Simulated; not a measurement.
# NaGe+ (triplet): trial inputs and their diagnosis at distance Ge1–Na2 = 2.626 Å

1 input is run for NaGe+ (triplet) as typed; the log has to tell whether the result can be used and what must change.

Program: an electronic-structure code, Gaussian basis. Level of theory: the settings change from run to run. These are calculated values, not measurements.

53 further runs of the same task are left out: 29 for a known fault of the program, 18 that didn't finish, 6 set aside as unsound or not needed.

## (1) The geometry

The geometry derives from a PBE0/def2-TZVP stationary point (not a proven minimum). One bond is set to the value named and the two fragments are kept rigid. No spin-orbit coupling is included. The filled d shell of Ge may be among the frozen orbitals whatever the setting's name suggests; the logs give the count.

2 atoms, charge 1, spin multiplicity 3.

Atoms are counted from 1 here; the program's logs count them from 0.

Bond lengths: Ge1–Na2 2.626 Å.

## (2) Attempt 1

The input, in.yaml:

```yaml
crystal:
  periodic: [false, false, false]
  atoms:
    - {symbol: Ge, position_ang: [0.000000, 0.000000, 0.000000]}
    - {symbol: Na, position_ang: [0.000000, 0.000000, 2.626000]}
basis:
  gaussian: {orbitals: cc-pVDZ}
total_charge: 1
correlation: {method: sc_nevpt2, electrons: outside_noble_gas, active_space: {window: {electrons: 4, orbitals: 4}}}
magnetization: {spin_polarized: true, initial_magnetization: 2}
```

Command:

```
dft run in.yaml --threads 1 --pin off --events-out ev --progress --plain --max-ram 2393MiB
```

Log:

```text
Error: invalid value for `correlation.active_space`: it starts from restricted Hartree–Fock orbitals; set hamiltonian.xc: hf without magnetization.spin_polarized
```

Wall time 0.03 s (1 thread of Arm Neoverse V1, shared host).

**Diagnosis.** The run was refused. An active space is asked on unrestricted orbitals. Cure: drop spin_polarized: true.

## (3) Summary

| attempt | level | ended | cause | time |
| --- | --- | --- | --- | --- |
| 1 | NEVPT2(4,4)/cc-pVDZ | refused | an active space is asked on unrestricted orbitals | 0.03 s |

1 refused.
